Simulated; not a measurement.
**Ba2V: what a guessed cell relaxes into**

Aim: relax a trial structure of Ba2V and see where it ends.

Method: DFT PBE, scalar-relativistic, plane waves, PAW.

**1. The structure to begin with**

The structure is cubic, space group Fm-3m (No. 225). The conventional cell has a = 7.201 Å, b = 7.201 Å, c = 7.201 Å, α = 90.00°, β = 90.00°, γ = 90.00°. Ba (site symmetry -43m) has 4 V at 3.12 Å in its first shell of neighbours. Around V (site symmetry m-3m) lie 8 Ba at 3.12 Å.

As a file:

```cif
data_structure
_symmetry_space_group_name_H-M 'P 1'
_symmetry_Int_Tables_number 1
_cell_length_a 5.0917
_cell_length_b 5.0917
_cell_length_c 5.0917
_cell_angle_alpha 60.000
_cell_angle_beta 60.000
_cell_angle_gamma 60.000
_cell_volume 93.34
loop_
_atom_site_label
_atom_site_type_symbol
_atom_site_fract_x
_atom_site_fract_y
_atom_site_fract_z
_atom_site_occupancy
Ba1 Ba 0.75000 0.75000 0.75000 1
Ba2 Ba 0.25000 0.25000 0.25000 1
V1 V 0.00000 0.00000 0.00000 1
```

Recipe of the guess: species swapped into a database cell of BaCl2 (Fm-3m, No. 225), with V on the Ba sites and Ba on the Cl sites. The dimensions are guesses.

**2. A first look at the guess**

input.yaml

```yaml
crystal:
  lattice:
    - [0.0, 3.60040423, 3.60040423]
    - [3.60040423, 0.0, 3.60040423]
    - [3.60040423, 3.60040423, 0.0]
  atoms:
    - { symbol: Ba, position: [0.75, 0.75, 0.75] }
    - { symbol: Ba, position: [0.25, 0.25, 0.25] }
    - { symbol: V, position: [0.0, 0.0, 0.0], spin: 2.0 }
basis:
  ecutwfc: 420
kpoints:
  mp_grid: { grid: [4, 4, 4] }
hamiltonian:
  xc: pbe
scf:
  occupations: { method: gaussian, width: 0.1 }
  lower_state_search: "off"
output:
  forces: true
  stress: true
  eigenvalues: true
  populations: true
magnetization:
  spin_polarized: true
```

Started as:

```console
$ dft run input.yaml --threads 1 --pin off --max-ram 2560MiB --backend cpu --events-out ev --progress --plain --runs-dir out
```

Log, shortened:

```text
[...]
SCF converged after 14 iterations
Magnetization: 4.1287 μB (18.5643 up, 14.4357 down)
Absolute magnetization: 4.3208 μB (∫|ρ↑−ρ↓|, with the PAW one-centre terms)
Spin contamination: 0.1727 ħ² per cell (⟨S²⟩ above its minimum at these occupations)
Per-site moments (μB) at R_I (Å): [(0.14354025538733559, 1.2861921299175925), (0.14354025538733498, 1.2861921299175925), (3.1505431652806775, 1.2861921299175925)]
Free energy (F): -14807.902070 eV
[...]
E sigma→0 (E₀):  -14807.891248 eV
Entropy (-TS):   -0.021645 eV (-7.215 meV/atom)
Fermi energy:    10.836665 eV
[...]
--- Forces (eV/Å), atoms counted from 1 ---
  atom   1  Ba    -0.00000000     0.00000000     0.00000000
  atom   2  Ba    -0.00000000    -0.00000000    -0.00000000
  atom   3  V     -0.00000000     0.00000000    -0.00000000
[...]
--- Stress (GPa, compression-positive) ---
       10.334029      -0.000000      -0.000000
        0.000000      10.334029       0.000000
        0.000000       0.000000      10.334029
  P = ⅓ Tr σ = 10.3340 GPa (103.340 kbar)
--- Band table (eV; the first three rows and the last of 16) ---
  k-point 0 ↑: bands = ["-53.6628", "-27.6030", "-27.6030", "-27.6030", "-17.2951", "-16.7747", "-2.9985", "-2.9985", "-2.9985", "-1.8503", "-1.8503", "-1.8503", "7.3429", "9.0429", "9.0429", "9.8942", "9.8942", "9.8942", "10.5356", "10.5356", "10.5356", "12.9457"]
[...]
--- Löwdin populations: 3 sites ---
  site symbol       q [e]    m [muB]
     0     Ba      8.6772     0.0190
     1     Ba      8.6772     0.0190
     2      V     13.7370     3.7700
  spilling = 0.057837 (of n_electrons = 33.000000)
```

Wall time 3.2 s (1 thread of Intel Xeon 6975P-C (Granite Rapids), shared host); peak memory 0.37 GiB.

Site by site:

```csv
atom,moment in the atom's sphere (μB),Löwdin electrons
Ba1,0.14,8.68
Ba2,0.14,8.68
V3,3.15,13.74
```

The Löwdin counts miss 1.91 of the 33 electrons, which the atomic orbitals do not span, so they are no charges.

Read-out: pressure 10.3 GPa, largest force 0.00 eV/Å, gap on this mesh none (metal). A guess like this is first relaxed loosely on the coarse mesh.

**3. Coarse relaxation**

input.yaml, as its differences from that of step 2:

```diff
@@ -25 +25,6 @@
   spin_polarized: true
+relax:
+  adjacent_minimum: "off"
+  f_tol: 0.04
+  max_steps: 70
+  cell: { stress_tol: 0.4 }
```

Started as:

```console
$ dft run input.yaml --threads 1 --pin off --max-ram 2560MiB --backend cpu --events-out ev --progress --plain --runs-dir out
```

Log:

```text
Warning: RAYON_NUM_THREADS=1 ignored (pool sized by the plan → 1); use --threads N
Engine: dft, x86_64-unknown-linux-gnu
Pseudopotentials: kind: paw
Pseudopotential: Ba, paw, valence charge 10, recommended cutoff 420 eV (normal), Ba.paw
Pseudopotential: V, paw, valence charge 13, recommended cutoff 420 eV (normal), V.paw
Functional definition: PBE
  parameter kappa = 0.804
  parameter beta = 0.06672455060314922
  exchange = pbe_x(kappa = kappa, mu = beta*pi^2/3)
  correlation = pbe_c(beta = beta)
Crystal: 3 atoms, lattice volume = 93.343 Å³
Basis set: ecut = 420 eV, 1837 PW (Γ), exchange–correlation on 72×72×72 points (8 copies of the dense FFT grid, shifted against one another)
Bands: 22, of which v1, the nominal top of the filled ones, is band 17 counted from 1 (16 counted from 0)
Symmetry: 48 space group operations
Space group: Fm-3m (ITA 225), of the structure as read, at distance tolerance 4.5e-5 Å
Magnetic group: BNS 225.116 (UNI 1618), of the structure as read, at distance tolerance 4.5e-5 Å
k-points: 8 of 64
Non-local potential: Ba, projectors of the file, l = 0: 3, l = 1: 2, l = 2: 2, l = 3: 2
Non-local potential: V, projectors of the file, l = 0: 3, l = 1: 2, l = 2: 3, l = 3: 1
PAW form: soft (Blöchl's): semilocal exchange-correlation on the pseudo side does not see the compensation charge
PAW one-centre angular grid: Ba, 194 points (default); XC on 64 Gauss nodes
PAW one-centre angular grid: V, 590 points (default); XC on 64 Gauss nodes
Initial density: superposition of atomic densities (chi_scale 0.1, normalization cell, long waves kept (reshape's long-wave potential 0.00 eV rms))
Starting moments: Σ|m| = 2 μB on 1 of 3 sites
Initial wavefunctions: pseudopotential atomic-orbital guess
Functional: x = pbe(κ = 0.804, μ = 0.2195149727645171), c = pbe(β = 0.06672455060314922)
SCF iter   1: F=—  HF=-14807.670179 eV  |F-HF|=—  |Δ(HF+E_count)|=         —  Δρ=3.17e-2 (↑3.17e-2 ↓1.18e-2)  dr2=1.82e0  dr2_m=3.07e-1  M=3.239 μB ∫|m|=3.336 μB  β_m=1.00  ethr=3.10e-3  ⟨swp⟩=5.1  Hψ=1599  notcnv=0
preconditioner: auto → Kerker (q_TF=auto, 2.294 Å⁻¹)  [metal: Δε(μ)=0.052 eV  Ē_g=9.016 eV  σ=0.100 eV  W_gap=0.27  n_scr=14 (ndim 8)  ℏωp=17.6 eV  f_vac=0.000  D(μ)=2.88/eV (n_scr^D=14)]
spin=Collinear: Kerker preconditioning applied to the charge; magnetization (m = ρ↑ − ρ↓) channel mixes plain (no charge-response kernel on spin).
SCF iter   2: F=—  HF=-14807.826335 eV  |F-HF|=—  |Δ(HF+E_count)|=   1.56e-1  Δρ=9.75e-3 (↑9.75e-3 ↓5.51e-3)  dr2=2.56e-1  dr2_m=1.25e-2  M=3.418 μB ∫|m|=3.574 μB  β_m=1.00  ethr=3.10e-3  ⟨swp⟩=2.5  Hψ=644  notcnv=0  defer=7
SCF iter   3: F=—  HF=-14807.881162 eV  |F-HF|=—  |Δ(HF+E_count)|=   5.48e-2  Δρ=9.08e-3 (↑9.08e-3 ↓4.71e-3)  dr2=2.78e-1  dr2_m=2.24e-2  M=3.582 μB ∫|m|=3.788 μB  β_m=1.00  ethr=7.77e-4  ⟨swp⟩=2.0  Hψ=492  notcnv=0  defer=7
SCF iter   4: F=—  HF=-14807.845724 eV  |F-HF|=—  |Δ(HF+E_count)|=   3.54e-2  Δρ=4.19e-3 (↑4.19e-3 ↓1.96e-3)  dr2=4.85e-2  dr2_m=2.13e-3  M=3.664 μB ∫|m|=3.872 μB  β_m=1.00  ethr=7.77e-4  ⟨swp⟩=2.6  Hψ=587  notcnv=0  defer=7
SCF iter   5: F=—  HF=-14807.874431 eV  |F-HF|=—  |Δ(HF+E_count)|=   2.87e-2  Δρ=2.65e-3 (↑2.45e-3 ↓2.65e-3)  dr2=4.51e-3  dr2_m=4.69e-3  M=3.802 μB ∫|m|=4.013 μB  β_m=1.00  ethr=1.47e-4  ⟨swp⟩=2.0  Hψ=546  notcnv=0  defer=7
SCF iter   6: F=—  HF=-14807.882469 eV  |F-HF|=—  |Δ(HF+E_count)|=   8.04e-3  Δρ=1.87e-3 (↑1.87e-3 ↓1.10e-3)  dr2=1.73e-3  dr2_m=1.80e-3  M=3.909 μB ∫|m|=4.119 μB  β_m=1.00  ethr=1.37e-5  ⟨swp⟩=2.4  Hψ=678  notcnv=0  defer=7
SCF iter   7: F=—  HF=-14807.889554 eV  |F-HF|=—  |Δ(HF+E_count)|=   7.08e-3  Δρ=1.19e-3 (↑1.19e-3 ↓5.76e-4)  dr2=1.12e-3  dr2_m=5.72e-4  M=3.985 μB ∫|m|=4.190 μB  β_m=1.00  ethr=5.25e-6  ⟨swp⟩=2.0  Hψ=427  notcnv=0  defer=7
SCF iter   8: F=—  HF=-14807.894742 eV  |F-HF|=—  |Δ(HF+E_count)|=   5.19e-3  Δρ=4.22e-4 (↑3.64e-4 ↓4.22e-4)  dr2=2.42e-4  dr2_m=7.88e-5  M=4.034 μB ∫|m|=4.233 μB  β_m=0.30  ethr=3.38e-6  ⟨swp⟩=2.1  Hψ=449  notcnv=0  defer=7
Mixer restart at iter 8: flushing history
spin-set hold released at iteration 8 (site moments contracting): the magnetisation degrees of freedom join the quasi-Newton model from the next iteration; the mixer history was flushed
SCF iter   9: F=—  HF=-14807.898089 eV  |F-HF|=—  |Δ(HF+E_count)|=   3.35e-3  Δρ=7.58e-4 (↑7.58e-4 ↓4.28e-4)  dr2=2.85e-4  dr2_m=2.76e-4  M=4.053 μB ∫|m|=4.251 μB  β_m=0.65  ethr=7.32e-7  ⟨swp⟩=1.9  Hψ=554  notcnv=0  defer=7
SCF iter  10: F=—  HF=-14807.901408 eV  |F-HF|=—  |Δ(HF+E_count)|=   3.32e-3  Δρ=4.78e-4 (↑4.14e-4 ↓4.78e-4)  dr2=6.54e-4  dr2_m=4.90e-5  M=4.079 μB ∫|m|=4.274 μB  β_m=0.73  ethr=7.32e-7  ⟨swp⟩=2.0  Hψ=624  notcnv=0  defer=7
SCF iter  11: F=—  HF=-14807.901987 eV  |F-HF|=—  |Δ(HF+E_count)|=   5.79e-4  Δρ=3.74e-4 (↑3.74e-4 ↓2.11e-4)  dr2=6.12e-5  dr2_m=6.75e-5  M=4.111 μB ∫|m|=4.305 μB  β_m=0.86  ethr=7.32e-7  ⟨swp⟩=2.2  Hψ=622  notcnv=0  defer=7
SCF iter  12: F=—  HF=-14807.902065 eV  |F-HF|=—  |Δ(HF+E_count)|=   7.88e-5  Δρ=5.94e-5 (↑5.06e-5 ↓5.94e-5)  dr2=1.20e-5  dr2_m=9.67e-7  M=4.123 μB ∫|m|=4.316 μB  β_m=0.93  ethr=1.85e-7  ⟨swp⟩=2.1  Hψ=558  notcnv=0  defer=7
SCF iter  13: F=—  HF=-14807.902070 eV  |F-HF|=—  |Δ(HF+E_count)|=   4.84e-6  Δρ=1.08e-5 (↑1.06e-5 ↓1.08e-5)  dr2=8.94e-7  dr2_m=2.50e-8  M=4.128 μB ∫|m|=4.320 μB  β_m=0.97  ethr=3.63e-8  ⟨swp⟩=2.4  Hψ=542  notcnv=0  defer=7
SCF iter  14: F=-14807.902070 eV  HF=-14807.902070 eV  |F-HF|=2.22e-8  |Δ(HF+E_count)|=   9.19e-8  Δρ=5.13e-6 (↑5.13e-6 ↓1.94e-6)  dr2=7.26e-8  dr2_m=4.07e-9  M=4.129 μB ∫|m|=4.321 μB  ethr=3.03e-10  ⟨swp⟩=5.5  Hψ=1613  notcnv=0
SCF 1 converged in 14 iterations: F = -14807.902070 eV  dr2 = 7.26e-8
relax step   1: F+E_penalty+E_count = -14807.90207032 eV  Δ(F+E_penalty+E_count) = +0.000e0 eV  max|allowed force component| = 4.626e-18 eV/Å  Δτ_max = 0.0000 Å  P = +10.334 GPa  Ω = 93.343 Å³  (14 SCF iters, dr2 threshold 1.00e-7 eV, accepted)
[... 17 lines left out ...]
relax step   2: F+E_penalty+E_count = -14808.59643903 eV  Δ(F+E_penalty+E_count) = -6.944e-1 eV  max|allowed force component| = 4.048e-18 eV/Å  Δτ_max = 0.0000 Å  P = +5.691 GPa  Ω = 107.671 Å³  energy of the carried Pulay correction = -8.033e-4 eV  (8 SCF iters, dr2 threshold 3.00e-7 eV, accepted)
[... 16 lines left out ...]
relax step   3: F+E_penalty+E_count = -14808.94843884 eV  Δ(F+E_penalty+E_count) = -3.520e-1 eV  max|allowed force component| = 1.556e-17 eV/Å  Δτ_max = 0.0000 Å  P = +1.833 GPa  Ω = 123.395 Å³  energy of the carried Pulay correction = -1.564e-3 eV  (9 SCF iters, dr2 threshold 3.00e-7 eV, accepted)
[... 14 lines left out ...]
relax step   4: F+E_penalty+E_count = -14809.00739237 eV  Δ(F+E_penalty+E_count) = -5.895e-2 eV  max|allowed force component| = 2.352e-17 eV/Å  Δτ_max = 0.0000 Å  P = +0.282 GPa  Ω = 132.571 Å³  energy of the carried Pulay correction = -1.960e-3 eV  (8 SCF iters, dr2 threshold 3.00e-7 eV, accepted)
[... 13 lines left out ...]
relax step   5: F+E_penalty+E_count = -14809.04121126 eV  Δ(F+E_penalty+E_count) = -3.382e-2 eV  max|allowed force component| = 2.284e-17 eV/Å  Δτ_max = 0.0000 Å  P = +0.782 GPa  Ω = 132.571 Å³  stress off target by 7.82e-1 GPa  SCF on the basis re-selected at this cell (its energy is not comparable with the rows above)  (7 SCF iters)
[... 14 lines left out ...]
relax step   6: F+E_penalty+E_count = -14809.05667330 eV  Δ(F+E_penalty+E_count) = -1.546e-2 eV  max|allowed force component| = 3.161e-17 eV/Å  Δτ_max = 0.0000 Å  P = +0.230 GPa  Ω = 137.648 Å³  energy of the carried Pulay correction = -2.856e-4 eV  (7 SCF iters, dr2 threshold 3.00e-7 eV, accepted)
[... 11 lines left out ...]
relax step   7: F+E_penalty+E_count = -14809.05689300 eV  Δ(F+E_penalty+E_count) = -2.197e-4 eV  max|allowed force component| = 3.123e-17 eV/Å  Δτ_max = 0.0000 Å  P = +0.225 GPa  Ω = 137.648 Å³  stress off target by 2.25e-1 GPa  SCF on the basis re-selected at this cell (its energy is not comparable with the rows above)  (6 SCF iters)
basis re-selected at this cell: Δ(F+E_penalty+E_count) = -2.197e-4 eV, ΔP = -0.005 GPa vs the last step (what re-selecting the basis moved, of the pressure what is left beyond the Pulay correction that the steps carried, after the strain that the cell walked since its last selection, with what the two solves' SCF thresholds leave and, on support functions, any second-order correction that the steps lacked; it is no measure of the basis error at this ecutwfc). This SCF's stress stands 2.25e-1 GPa from its target on what of the cell is left free (relax.cell.stress_tol is 4.00e-1 GPa) and its largest allowed force component is 3.12e-17 eV/Å (relax.f_tol is 4.00e-2 eV/Å): within both
SCF converged after 6 iterations
Magnetization: 4.9738 μB (18.9869 up, 14.0131 down)
Absolute magnetization: 5.0644 μB (∫|ρ↑−ρ↓|, with the PAW one-centre terms)
Spin contamination: 0.1009 ħ² per cell (⟨S²⟩ above its minimum at these occupations)
Per-site moments (μB) at R_I (Å): [(0.1973138019066125, 1.4639786470768497), (0.19731380190661252, 1.46397864707685), (3.624236794988434, 1.4639786470768497)]
Free energy (F): -14809.056893 eV
Harris-Foulkes:  -14809.056893 eV  (|F-HF|=2.11e-10)
Internal energy: -14809.035875 eV  (E = F + TS)
E sigma→0 (E₀):  -14809.046384 eV
Entropy (-TS):   -0.021018 eV (-7.006 meV/atom)
Fermi energy:    6.743687 eV
--- Per-component energies (eV) ---
  E_band       = -409.450261
  E_kinetic    = 668.784733
  E_local      = -2512.021461  (includes V_loc(G=0)·N_el)
  E_nonlocal   = 77.936408
  E_hartree    = 1031.787469
  E_xc         = -461.749600
  E_vxc        = -430.329734  (∫ρ·V_xc dr)
  E_paw        = -11569.850278  (= ΣΔE_a)
  E_vpaw       = -277.394410  (= ΣTr[D̂ρ^β])
  E_aug_tail   = 0.000267  (compensation charges beyond the density's cutoff)
  E_ewald      = -2043.923413
  E_smearing   = -0.021018  (= −TS)
  E_closure    = 0.000000  (closes the sum)
  Σ components = -14809.056893   (vs F -14809.056893, Δ=0.00e0)
--- Forces (eV/Å), atoms counted from 1 ---
  atom   1  Ba    -0.00000000    -0.00000000    -0.00000000
  atom   2  Ba     0.00000000     0.00000000     0.00000000
  atom   3  V      0.00000000    -0.00000000    -0.00000000
  max |Σ_I F_I| component: 4.05e-18 eV/Å
--- Stress (GPa, compression-positive) ---
        0.225461       0.000000       0.000000
        0.000000       0.225461       0.000000
        0.000000      -0.000000       0.225461
  P = ⅓ Tr σ = 0.2255 GPa (2.255 kbar)
--- Band table (eV; the first three rows and the last of 16) ---
  k-point 0 ↑: bands = ["-57.6928", "-31.6026", "-31.6026", "-31.6026", "-21.7290", "-21.6082", "-7.1306", "-7.1306", "-7.1306", "-6.7139", "-6.7139", "-6.7139", "3.1344", "5.7537", "5.7537", "6.2608", "6.2608", "6.2608", "6.4341", "6.4341", "6.4341", "8.2770"]
  k-point 1 ↑: bands = ["-57.6928", "-31.6026", "-31.6026", "-31.6026", "-21.7108", "-21.6256", "-7.0866", "-7.0763", "-7.0763", "-6.8038", "-6.7824", "-6.7824", "3.6806", "5.8915", "5.9470", "5.9470", "6.2825", "6.2825", "6.5170", "6.7340", "6.7340", "8.4071"]
  k-point 2 ↑: bands = ["-57.6928", "-31.6027", "-31.6026", "-31.6026", "-21.6681", "-21.6675", "-6.9799", "-6.9548", "-6.9368", "-6.9368", "-6.9360", "-6.9360", "4.4385", "5.9903", "6.0606", "6.1411", "6.1411", "6.2855", "6.2855", "7.2144", "7.2144", "8.8250"]
  k-point 7 ↓: bands = ["-54.7325", "-28.6608", "-28.6608", "-28.6607", "-21.5819", "-21.5819", "-7.1137", "-7.1022", "-6.8167", "-6.8167", "-6.5293", "-6.5240", "6.0026", "6.6327", "6.7999", "6.7999", "8.4048", "8.4048", "8.4540", "8.5187", "9.0312", "9.0859"]
--- Relaxed structure (5 steps of the walk, 5 accepted, 2 SCFs on fresh bases) ---
  F+E_penalty+E_count = -14809.05689300 eV   max|allowed force component| = 3.123e-17 eV/Å   (the final SCF, on the basis selected at the relaxed cell)
  cell:  # Å, volume = 137.6482 Å³
    - [1.7833802115134564e-33, 4.09807741080089, 4.09807741080089]
    - [4.09807741080089, -1.5031347497041988e-33, 4.09807741080089]
    - [4.09807741080089, 4.09807741080089, 2.547686016447792e-35]
  atoms:
    - { symbol: Ba, position: [0.7500000000000001, 0.7500000000000001, 0.7500000000000001] }
    - { symbol: Ba, position: [0.25, 0.25, 0.25] }
    - { symbol: V, position: [-7.4102371451864415e-34, 5.224473055401628e-34, 1.9012991878260279e-34] }
--- Löwdin populations: 3 sites ---
  site symbol       q [e]    m [muB]
     0     Ba      8.9141     0.0820
     1     Ba      8.9141     0.0820
     2      V     13.6110     4.1388
  spilling = 0.047298 (of n_electrons = 33.000000)
```

It took 18 s on 1 thread of Intel Xeon 6975P-C (Granite Rapids), shared host; peak memory 0.43 GiB.

The steps of the relaxation:

```
step  E - E(step 1) (eV/cell)  largest force component (eV/Å)  pressure (GPa)  volume (Å³)
   1                   0.0000                          0.0000           10.33        93.34
   2                  -0.6944                          0.0000            5.69       107.67
   3                  -1.0464                          0.0000            1.83       123.39
   4                  -1.1053                          0.0000            0.28       132.57
   5                  -1.1391                          0.0000            0.78       132.57
   6                  -1.1546                          0.0000            0.23       137.65
   7                  -1.1548                          0.0000            0.23       137.65
```

Step 1 is the start. Steps 5, 7 each repeat the geometry before them on a plane-wave basis chosen anew, so the energy can jump there without any move.

Lengths and angles in the start's conventional setting:

|  | before | after | change |
| --- | --- | --- | --- |
| a (Å) | 7.201 | 8.196 | +13.8 % |
| b (Å) | 7.201 | 8.196 | +13.8 % |
| c (Å) | 7.201 | 8.196 | +13.8 % |
| volume (Å³/atom) | 31.11 | 45.88 | +47.5 % |
| shortest distance (Å) | 3.118 | 3.549 | +13.8 % |
| space group (0.01 Å) | Fm-3m | Fm-3m | same |

Forces and stress were held to the start's 48 operations: a distortion of lower symmetry was not tested.

Site by site:

```csv
atom,moment in the atom's sphere (μB),Löwdin electrons
Ba1,0.20,8.91
Ba2,0.20,8.91
V3,3.62,13.61
```

The Löwdin counts miss 1.56 of the 33 electrons, which the atomic orbitals do not span, so they are no charges.

(Continued in part 2 of 2.)
